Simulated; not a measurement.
# PaPtGe (BaPtSb type): from the first guess to the electronic structure, part 3 of 3

Task: find the zero-pressure cell of PaPtGe (BaPtSb type) and describe its electrons. This structure was made by substitution into a known type, so it needn't be the compound's stable form.

DFT PBEsol, scalar-relativistic, plane waves, PAW. The steps go on from the part before.

### 7 Next volume: 19.541 Å³/atom, shape and atoms relaxed

input.yaml reads:

```yaml
crystal:
  lattice:
    - [4.3123878734, 0.0, 0.0]
    - [-2.1561939367, 3.7346374493, 0.0]
    - [0.0, 0.0, 3.6400460385]
  atoms:
    - { symbol: Pa, position: [0.0, 0.0, 0.0], spin: 0.05 }
    - { symbol: Pt, position: [0.6666666667, 0.3333333333, 0.5] }
    - { symbol: Ge, position: [0.3333333333, 0.6666666667, 0.5] }
basis:
  ecutwfc: 420
  ecutrho_ratio: 4
kpoints:
  mp_grid: { grid: [8, 8, 8] }
hamiltonian:
  xc: pbesol
scf:
  occupations: { method: gaussian, width: 0.05 }
output:
  forces: true
  stress: true
  eigenvalues: true
  populations: true
magnetization:
  spin_polarized: true
relax:
  f_tol: 0.01
  max_steps: 40
  cell: { stress_tol: 0.1, fix: [volume] }
```

Output (excerpt; [...] marks lines left out):

```text
Warning: where an SCF of this run starts from atoms to list the orders of its open shells, Pa (site 0, from 0) starts with 1.24 μB on its 5f shell, in the place of the 0.05 μB that the deck gives it: an open f shell starts with all that it can hold by Hund's first rule. To start from [...]
Warning: RAYON_NUM_THREADS=4 ignored (pool sized by the plan → 4); use --threads N
Pa: projections on atomic orbitals take those of the free atom [Xe 4f14 5d10] 5f2 6s2 6p6 6d1 7s2, of charge +0.00 (hamiltonian.pseudopotentials.projection_atoms); the dataset's partial waves leave at most 6.5e-5 of an orbital's norm unspanned inside its sphere
band count auto-derived: 32 (N_el = 45.0; filled up to band 23; 28 by the electrons, moments and atoms)
[...]
WARN: the starting moments were not kept: the SCF closed with an absolute magnetisation of 1.6e-5 μB, where they sum to 0.05 μB in size (1 site). That is at most 0.1 of that sum. Measured as dr2_m measures the in/out step, that magnetisation stands 3.4e-11 eV from none, at or under the [...]
  F+E_penalty+E_count = -30106.86215057 eV   max|allowed force component| = 8.943e-17 eV/Å   (the final SCF, on the basis selected at the relaxed cell)
  cell:  # Å, volume = 58.6237 Å³
    - [4.308368086531469, -2.233512568902436e-19, -7.445041896341429e-20]
    - [-2.1541840432657344, 3.7311562117904047, 3.7225209481706926e-20]
    - [-6.284289831287707e-20, -2.105408821772719e-34, 3.6468416673582835]
  atoms:
    - { symbol: Pa, position: [-5.0800953337651225e-34, 4.58394623728939e-34, -1.4550110880595934e-34] }
    - { symbol: Pt, position: [0.6666666666666666, 0.3333333333333333, 0.5] }
    - { symbol: Ge, position: [0.3333333333333333, 0.6666666666666666, 0.5] }
--- Löwdin populations: 3 sites ---
  site symbol       q [e]    m [muB]
     0     Pa     13.3958    -0.0000
     1     Pt     17.3958     0.0000
     2     Ge     14.0718     0.0000
  spilling = 0.003035 (of n_electrons = 45.000000)
```

It took 51 s on 4 threads of an x86-64 CPU, shared host; peak memory 0.61 GiB.

Step by step:

```
step  energy from step 1 (meV/atom)  largest force component (eV/Å)  pressure (GPa)  volume (Å³/atom)
   1                            0.0                           0.000           -0.64            19.541
   2                            0.0                           0.000           -0.54            19.541
   3                            0.0                           0.000           -0.54            19.541
```

Step 1 is the start. Step 3 repeats the geometry before it on a plane-wave basis chosen anew for the final cell, which leaves the energy as it was.

Result: volume 19.541 Å³/atom, pressure -0.54 GPa, no gap, no moment left.

### 8 Stepping to 19.467 Å³/atom, shape and atoms relaxed

Changes to input.yaml since step 7:

```diff
@@ -2,5 +2,5 @@
   lattice:
-    - [4.3123878734, 0.0, 0.0]
-    - [-2.1561939367, 3.7346374493, 0.0]
-    - [0.0, 0.0, 3.6400460385]
+    - [4.302916705, 0.0, 0.0]
+    - [-2.1514583525, 3.7264351769, 0.0]
+    - [0.0, 0.0, 3.6422273157]
   atoms:
```

Output (excerpt; [...] marks lines left out):

```text
Warning: where an SCF of this run starts from atoms to list the orders of its open shells, Pa (site 0, from 0) starts with 1.24 μB on its 5f shell, in the place of the 0.05 μB that the deck gives it: an open f shell starts with all that it can hold by Hund's first rule. To start from [...]
Warning: RAYON_NUM_THREADS=4 ignored (pool sized by the plan → 4); use --threads N
Pa: projections on atomic orbitals take those of the free atom [Xe 4f14 5d10] 5f2 6s2 6p6 6d1 7s2, of charge +0.00 (hamiltonian.pseudopotentials.projection_atoms); the dataset's partial waves leave at most 6.5e-5 of an orbital's norm unspanned inside its sphere
band count auto-derived: 32 (N_el = 45.0; filled up to band 23; 28 by the electrons, moments and atoms)
[...]
WARN: the starting moments were not kept: the SCF closed with an absolute magnetisation of 1.9e-5 μB, where they sum to 0.05 μB in size (1 site). That is at most 0.1 of that sum. Measured as dr2_m measures the in/out step, that magnetisation stands 4.9e-11 eV from none, at or under the [...]
--- Relaxed structure (2 steps of the walk, 2 accepted, 1 SCFs on fresh bases) ---
  F+E_penalty+E_count = -30106.86249316 eV   max|allowed force component| = 1.480e-16 eV/Å   (the final SCF, on the basis selected at the relaxed cell)
  cell:  # Å, volume = 58.4014 Å³
    - [4.305142236234494, 0.0, 0.0]
    - [-2.152571118117247, 3.7283625434844194, 0.0]
    - [0.0, 0.0, 3.638462610588066]
  atoms:
    - { symbol: Pa, position: [1.0627831167795204e-33, 2.205137270867505e-33, 0.0] }
    - { symbol: Pt, position: [0.6666666666666666, 0.33333333333333326, 0.49999999999999994] }
    - { symbol: Ge, position: [0.33333333333333326, 0.6666666666666665, 0.49999999999999994] }
--- Löwdin populations: 3 sites ---
  site symbol       q [e]    m [muB]
     0     Pa     13.4033    -0.0000
     1     Pt     17.3930    -0.0000
     2     Ge     14.0673    -0.0000
  spilling = 0.003030 (of n_electrons = 45.000000)
```

Wall time 47 s (4 threads of an x86-64 CPU, shared host); peak memory 0.62 GiB.

Relaxation path:

```
step  energy from step 1 (meV/atom)  largest force component (eV/Å)  pressure (GPa)  volume (Å³/atom)
   1                            0.0                           0.000            0.10            19.467
   2                            0.0                           0.000            0.04            19.467
   3                            0.0                           0.000            0.04            19.467
```

Step 1 is the start. Step 3 repeats the geometry before it on a plane-wave basis chosen anew for the final cell, which leaves the energy as it was. The run keeps the 12 symmetry operations that it found, so it can't reach a distortion that breaks them.

Read off: volume 19.467 Å³/atom, pressure 0.04 GPa, no gap, no moment left.

### 9 The volume search in one table

```
step   level   mesh       relaxed  volume (Å³/atom)  pressure (GPa)
   2  PBEsol  6×6×4       nothing            21.413           -3.79
   3  PBEsol  6×6×4  shape, atoms            21.413          -11.71
   4  PBEsol  6×6×4  shape, atoms            20.342           -6.04
   5  PBEsol  6×6×4  shape, atoms            19.463           -0.26
   6  PBEsol  8×8×8  shape, atoms            19.463            0.03
   7  PBEsol  8×8×8  shape, atoms            19.541           -0.54
   8  PBEsol  8×8×8  shape, atoms            19.467            0.04
```

How the cell compares, before and after:

| cell as typed | before | after | change |
| --- | --- | --- | --- |
| a (Å) | 4.099 | 4.305 | +5.0 % |
| b (Å) | 4.099 | 4.305 | +5.0 % |
| c (Å) | 4.415 | 3.638 | -17.6 % |
| volume (Å³/atom) | 21.413 | 19.467 | -9.1 % |
| shortest distance (Å) | 2.367 | 2.486 | +5.0 % |
| space group | P-6m2 | P-6m2 | same |

### 10 The electronic structure

input.yaml reads:

```yaml
crystal:
  lattice:
    - [4.3051422362, 0.0, 0.0]
    - [-2.1525711181, 3.7283625435, 0.0]
    - [0.0, 0.0, 3.6384626106]
  atoms:
    - { symbol: Pa, position: [0.0, 0.0, 0.0], spin: 0.05 }
    - { symbol: Pt, position: [0.6666666667, 0.3333333333, 0.5] }
    - { symbol: Ge, position: [0.3333333333, 0.6666666667, 0.5] }
basis:
  ecutwfc: 420
  ecutrho_ratio: 4
kpoints:
  mp_grid: { grid: [8, 8, 8] }
  band_path:
    path:
      - [[0.0, 0.0, 0.0], [0.5, 0.0, 0.0], [0.33333333, 0.33333333, 0.0], [0.0, 0.0, 0.0], [0.0, 0.0, 0.5], [0.5, 0.0, 0.5], [0.33333333, 0.33333333, 0.5], [0.0, 0.0, 0.5]]
      - [[0.5, 0.0, 0.5], [0.5, 0.0, 0.0]]
      - [[0.33333333, 0.33333333, 0.5], [0.33333333, 0.33333333, 0.0]]
    npoints: 14
hamiltonian:
  xc: pbesol
scf:
  occupations: { method: gaussian, width: 0.05 }
  lower_state_search: "off"
  n_extra_bands: 20
output:
  forces: true
  stress: true
  eigenvalues: true
  populations: true
  hubbard: { sites: [{ species: Pa, l: f }] }
  dos: { projected: true, de: 0.02, nscf_kmesh: { grid: [12, 12, 12] } }
  bader: false
magnetization:
  spin_polarized: true
checkpoint:
  read: start.run
  write: ck
  compress: false
  write_wavefunctions: false
  write_every: 100000
```

It reads its starting density from start.run, saved by an earlier run on this cell.

Output:

```text
Warning: RAYON_NUM_THREADS=4 ignored (pool sized by the plan → 4); use --threads N
Pa: projections on atomic orbitals take those of the free atom [Xe 4f14 5d10] 5f2 6s2 6p6 6d1 7s2, of charge +0.00 (hamiltonian.pseudopotentials.projection_atoms); the dataset's partial waves leave at most 6.5e-5 of an orbital's norm unspanned inside its sphere
scf.n_extra_bands = 20 over 23 filled bands (N_el = 45.0): the run solves 43 bands
[... 8 set-up lines as earlier in the session ...]
Crystal: 3 atoms, lattice volume = 58.401 Å³
Basis set: ecut = 420 eV, 1147 PW (Γ), exchange–correlation on 60×60×50 points (8 copies of the dense FFT grid, shifted against one another)
Bands: 43, of which v1, the nominal top of the filled ones, is band 23 counted from 1 (22 counted from 0)
[... 2 set-up lines as earlier in the session ...]
Magnetic group: BNS 187.209 (UNI 1439), of the structure as read, at distance tolerance 3.9e-5 Å
k-points: 50 of 512 (time reversal used)
[... 11 set-up lines as earlier in the session ...]
Starting moments: Σ|m| = 0.05 μB on 1 of 3 sites; this step starts from the density that it was given
[... 2 set-up lines as earlier in the session ...]
iter 1 solved again at ethr=4.30e-8 eV; its pass at ethr=3.10e-3 eV (dr2=1.94e-5 eV) is discarded
SCF iter   1: F=—  HF=-30106.862493 eV  |F-HF|=—  |Δ(HF+E_count)|=         —  Δρ=3.45e-7 (↑3.44e-7 ↓3.45e-7)  dr2=2.57e-10  dr2_m=3.44e-15  M=-0.000 μB ∫|m|=0.000 μB  β_m=0.30  ethr=4.30e-8  ⟨swp⟩=3.6  Hψ=30324  notcnv=0
eigensolver tolerance schedule: the retry pair's looser diagonalisation over-reported the residual by 75281.13 of it (diagonalisation noise at an unbounded share of the residual, at the tolerance the schedule requests for it); recorded, not acted on — ethr = c·dr2/N_el stays at c = 1.0e-1
preconditioner: auto → Kerker (q_TF=auto, 2.612 Å⁻¹)  [metal: Δε(μ)=0.016 eV  Ē_g=18.934 eV  σ=0.050 eV  W_gap=0.18  n_scr=20 (ndim 8)  ℏωp=28.7 eV  f_vac=0.000  D(μ)=3.95/eV (n_scr^D=46)]
spin=Collinear: Kerker preconditioning applied to the charge; magnetization (m = ρ↑ − ρ↓) channel mixes plain (no charge-response kernel on spin).
SCF iter   2: F=-30106.862493 eV  HF=-30106.862493 eV  |F-HF|=2.55e-11  |Δ(HF+E_count)|=   1.88e-7  Δρ=1.26e-7 (↑1.24e-7 ↓1.26e-7)  dr2=3.90e-11  dr2_m=2.90e-15  M=-0.000 μB ∫|m|=0.000 μB  ethr=1.00e-12  ⟨swp⟩=6.6  Hψ=14802  notcnv=0
WARN: the starting moments were not kept: the SCF closed with an absolute magnetisation of 3.8e-7 μB, where they sum to 0.05 μB in size (1 site). That is at most 0.1 of that sum. Measured as dr2_m measures the in/out step, that magnetisation stands 1.7e-14 eV from none, at or under the dr2_threshold of 1.0e-7 eV: it is no larger than a step whose dr2_m would equal this threshold. The system may hold no moment; this SCF shows only that its start led to no more than that. This SCF took its magnetisation from a saved state (the deck's checkpoint.read, a session's seed or a resume), or from the single point or search that the run made first, and not from the starting moments. Where the run's atoms have moved since that state, how it is taken is a key of its own (checkpoint.density_extrapolation: follow_atoms, where typed, takes the whole of its magnetisation to them with its atoms, but for some exceptions; the density_extrapolation keyword of a session's seed is the same key). To be rid of a resumed run's state, run its deck in a fresh run directory. To be rid of the state of a single point that the run made first, give starting moments in the input or, where a deck that gives them still makes one, type scf.lower_state_search: off. To try another start, run it without that state.
SCF 1 converged in 2 iterations: F = -30106.862493 eV  dr2 = 3.90e-11
NSCF: frozen V_eff on 129 k-points
NSCF: frozen V_eff on 133 k-points
SCF converged after 2 iterations
Magnetization: -0.0000 μB (22.5000 up, 22.5000 down)
Absolute magnetization: 0.0000 μB (∫|ρ↑−ρ↓|, with the PAW one-centre terms)
Spin contamination: 0.0000 ħ² per cell (⟨S²⟩ above its minimum at these occupations)
Per-site moments (μB) at R_I (Å): [(-1.872003081305144e-7, 1.2705860975445524), (-4.789188425902853e-9, 1.02529969945625), (-1.7198532119422662e-9, 1.02529969945625)]
Free energy (F): -30106.862493 eV
Harris-Foulkes:  -30106.862493 eV  (|F-HF|=2.55e-11)
Internal energy: -30106.857550 eV  (E = F + TS)
E sigma→0 (E₀):  -30106.860022 eV
Entropy (-TS):   -0.004943 eV (-1.648 meV/atom)
Fermi energy:    18.343392 eV
--- Per-component energies (eV) ---
  E_band       = -209.681095
  E_kinetic    = 1001.088848
  E_local      = -4461.472379  (includes V_loc(G=0)·N_el)
  E_nonlocal   = 813.466172
  E_hartree    = 1847.864721
  E_xc         = -572.108667
  E_vxc        = -549.481710  (∫ρ·V_xc dr)
  E_paw        = -23576.832411  (= ΣΔE_a)
  E_vpaw       = -709.011828  (= ΣTr[D̂ρ^β])
  E_aug_tail   = 0.000482  (compensation charges beyond the density's cutoff)
  E_ewald      = -5160.226996
  E_core_change = 1.362680  (= ΣΔE_core)
  E_smearing   = -0.004943  (= −TS)
  E_closure    = 0.000000  (closes the sum)
  Σ components = -30106.862493   (vs F -30106.862493, Δ=0.00e0)
--- Forces (eV/Å), atoms counted from 1 ---
  atom   1  Pa    -0.00000000     0.00000000     0.00000000
  atom   2  Pt    -0.00000000     0.00000000     0.00000000
  atom   3  Ge     0.00000000    -0.00000000     0.00000000
  max |Σ_I F_I| component: 5.55e-17 eV/Å
--- Stress (GPa, compression-positive) ---
        0.052921       0.000000       0.000000
       -0.000000       0.052921       0.000000
        0.000000       0.000000       0.021262
  P = ⅓ Tr σ = 0.0424 GPa (0.424 kbar)
--- Band table (eV; the first three rows and the last of 100) ---
  k-point 0 ↑: bands = ["-80.8245", "-35.0788", "-35.0788", "-34.8722", "-23.8702", "-5.9270", "-5.9270", "-5.8953", "-5.8928", "-5.8928", "-0.2934", "-0.2934", "0.0319", "7.2081", "12.8919", "12.8919", "13.1934", "14.4307", "14.4307", "16.7780", "17.2710", "17.2710", "18.2046", "19.0961", "19.0961", "19.3020", "19.3389", "19.3593", "19.3593", "21.4080", "21.4978", "22.3444", "22.3444", "25.2405", "25.2405", "25.5697", "26.5375", "26.5375", "30.2941", "33.6152", "33.6152", "35.0432", "36.1833"]
  k-point 1 ↑: bands = ["-80.8245", "-35.0787", "-35.0787", "-34.8735", "-23.8627", "-5.9264", "-5.9264", "-5.8942", "-5.8942", "-5.8934", "-0.2741", "-0.2741", "-0.1713", "7.4938", "12.7862", "12.7862", "13.3508", "14.4043", "14.4043", "17.0311", "17.3338", "17.3338", "17.7026", "19.1123", "19.1123", "19.3427", "19.3599", "19.4414", "19.4414", "20.6470", "21.9227", "21.9227", "22.1099", "25.4403", "25.4403", "26.6642", "26.7215", "26.7215", "29.0898", "33.9148", "33.9148", "35.1822", "36.4401"]
  k-point 2 ↑: bands = ["-80.8244", "-35.0785", "-35.0785", "-34.8768", "-23.8445", "-5.9249", "-5.9249", "-5.8976", "-5.8976", "-5.8888", "-0.6144", "-0.2272", "-0.2272", "8.1930", "12.5818", "12.5818", "13.6722", "14.2431", "14.2431", "16.4749", "17.5345", "17.5345", "17.7781", "19.1924", "19.1924", "19.2070", "19.3519", "19.6696", "19.6696", "20.7109", "21.3545", "21.3545", "22.5696", "24.4620", "24.4620", "26.7522", "28.4342", "28.4342", "29.3763", "34.3308", "34.3308", "34.5188", "36.7167"]
  k-point 49 ↓: bands = ["-80.8243", "-35.0794", "-35.0789", "-34.8807", "-23.8110", "-5.9379", "-5.9283", "-5.9073", "-5.8967", "-5.8742", "-0.9341", "-0.4565", "-0.3202", "9.0736", "12.0240", "13.6898", "14.2393", "14.2729", "14.7336", "15.9010", "16.5197", "17.1724", "17.9650", "18.6661", "18.7934", "18.9523", "19.3378", "19.3913", "19.4273", "19.5507", "22.9397", "23.0983", "23.9411", "24.6681", "25.8593", "26.5040", "27.0916", "29.8384", "31.6491", "32.7036", "32.7373", "33.5793", "34.3982"]
--- Löwdin populations: 3 sites ---
  site symbol       q [e]    m [muB]
     0     Pa     13.4033    -0.0000
     1     Pt     17.3930     0.0000
     2     Ge     14.0673    -0.0000
  spilling = 0.003030 (of n_electrons = 45.000000)
--- Occupation matrices: 1 shell (Löwdin-built; ε = 2.00e-2, provisional) ---
  Pa0 f_5F: site group D3h (-6m2)
  Pa0 f_5F up     Tr n = 0.8633  λ = 0.044 0.113 0.113 0.135 0.135 0.141 0.182  [x(x2-3y2) 1.00 A2'(1.00) | 2× xz2 0.50 E'(1.00) | 3× z3 0.33 E''(0.67) | y(3x2-y2) 1.00 A1'(1.00)]
  Pa0 f_5F dn     Tr n = 0.8633  λ = 0.044 0.113 0.113 0.135 0.135 0.141 0.182  [x(x2-3y2) 1.00 A2'(1.00) | 2× xz2 0.50 E'(1.00) | 3× z3 0.33 E''(0.67) | y(3x2-y2) 1.00 A1'(1.00)]
  Tr n, λ and their labels are of the run-group-symmetrised matrices; stabiliser: 24 of 24 elements of G0×{1,Θ} (closed), max defect 1.0e-7 at τ = 4.2e-3
```

Wall time 42 s (4 threads of an x86-64 CPU, shared host); peak memory 0.71 GiB.

Read off: volume 19.467 Å³/atom, pressure 0.04 GPa, a metal on this mesh, no moment left.

Band energies at the corners of the path (eV from the Fermi level), the three nearest on each side:

```
point             filled           empty
  Γ ↑  -1.07 -1.07 -0.14  0.75 0.75 0.96
  M ↑  -4.00 -1.25 -0.13  0.17 0.60 0.69
  K ↑  -4.02 -3.45 -2.89  0.06 0.27 0.50
  A ↑  -0.50 -0.50 -0.10  0.66 1.02 1.08
  L ↑  -2.30 -1.63 -0.35  0.43 0.67 0.73
  H ↑  -1.87 -0.94 -0.35  0.24 0.43 0.60
  Γ ↓  -1.07 -1.07 -0.14  0.75 0.75 0.96
  M ↓  -4.00 -1.25 -0.13  0.17 0.60 0.69
  K ↓  -4.02 -3.45 -2.89  0.06 0.27 0.50
  A ↓  -0.50 -0.50 -0.10  0.66 1.02 1.08
  L ↓  -2.30 -1.63 -0.35  0.43 0.67 0.73
  H ↓  -1.87 -0.94 -0.35  0.24 0.43 0.60
```

Bands that cross the Fermi level on the path (counted from 0), with the number of crossings: 21 ↑: 3, 22 ↑: 4, 21 ↓: 3, 22 ↓: 4.

Counts of states by energy window, in eV from the Fermi level:

```
from  to    up  down  Pa 5f  Pt 5d  Pa 6d  Ge 4p
  -7  -6  0.25  0.25   0.01   0.13   0.09   0.13
  -6  -5  1.20  1.20   0.05   1.13   0.34   0.55
  -5  -4  2.21  2.21   0.11   3.24   0.43   0.38
  -4  -3  1.80  1.80   0.12   2.65   0.38   0.15
  -3  -2  0.83  0.83   0.14   0.69   0.34   0.28
  -2  -1  1.06  1.06   0.36   0.43   0.51   0.66
  -1   0  1.10  1.10   0.85   0.18   0.65   0.37
   0   1  4.31  4.31   7.22   0.40   0.71   0.15
   1   2  2.93  2.93   4.44   0.25   0.79   0.26
   2   3  0.49  0.49   0.26   0.09   0.43   0.12
   3   4  1.39  1.39   0.19   0.18   1.64   0.27
   4   5  0.98  0.98   0.08   0.10   0.92   0.27
   5   6  0.72  0.72   0.04   0.06   0.64   0.32
```

Below -7 eV the file holds 1.8 more states, down to its end at -10 eV.

The projection uses the shells of the potentials' files: it has no valence p orbitals on Pa, Pt, so such weight is missing from the shares.

How the shells are filled (orbitals counted by the eigenvalues of the occupation matrices):

```
         shell  channel  electrons  over 0.8  0.2 to 0.8  under 0.2
Pa 5f (atom 1)       up       0.86         0           0          7
Pa 5f (atom 1)     down       0.86         0           0          7
```

### 11 Outcome

This closing draws on all 3 parts. Changes of volume or cell count from the first structure of part 1.

| quantity | value |
| --- | --- |
| space group | P-6m2 (No. 187) |
| conventional cell | a = 4.305 Å, b = 4.305 Å, c = 3.638 Å, α = 90.00°, β = 90.00°, γ = 120.00° |
| volume | 19.467 Å³/atom |
| pressure | 0.04 GPa |
| gap | none (metal) |
| states at the Fermi level | about 3.5 (mean within 0.5 eV; 2.1 at the level itself) per eV per cell |

**Reading.** Over the 7 runs shown the cell moved from 21.41 to 19.47 Å³/atom, a change of -9.1 %, where the pressure is zero within 0.04 GPa. Relaxing shape and atoms at fixed volume gained 202 meV/atom in step 3. The shape changed strongly (edges by +5, +5, -18 %), so the end may no longer be the structure type named at the start. Bands cross the Fermi level, so it is a metal at this level; the largest share of the states at the Fermi level is Pa 5f (57 % of the projected weight, then Pa 6d with 23 %). Spin–orbit coupling is left out, though the cell holds Pa; in elements this heavy it can shift levels and gaps by tenths of an eV. A run loses the moments it was seeded with; other starts can end magnetic.
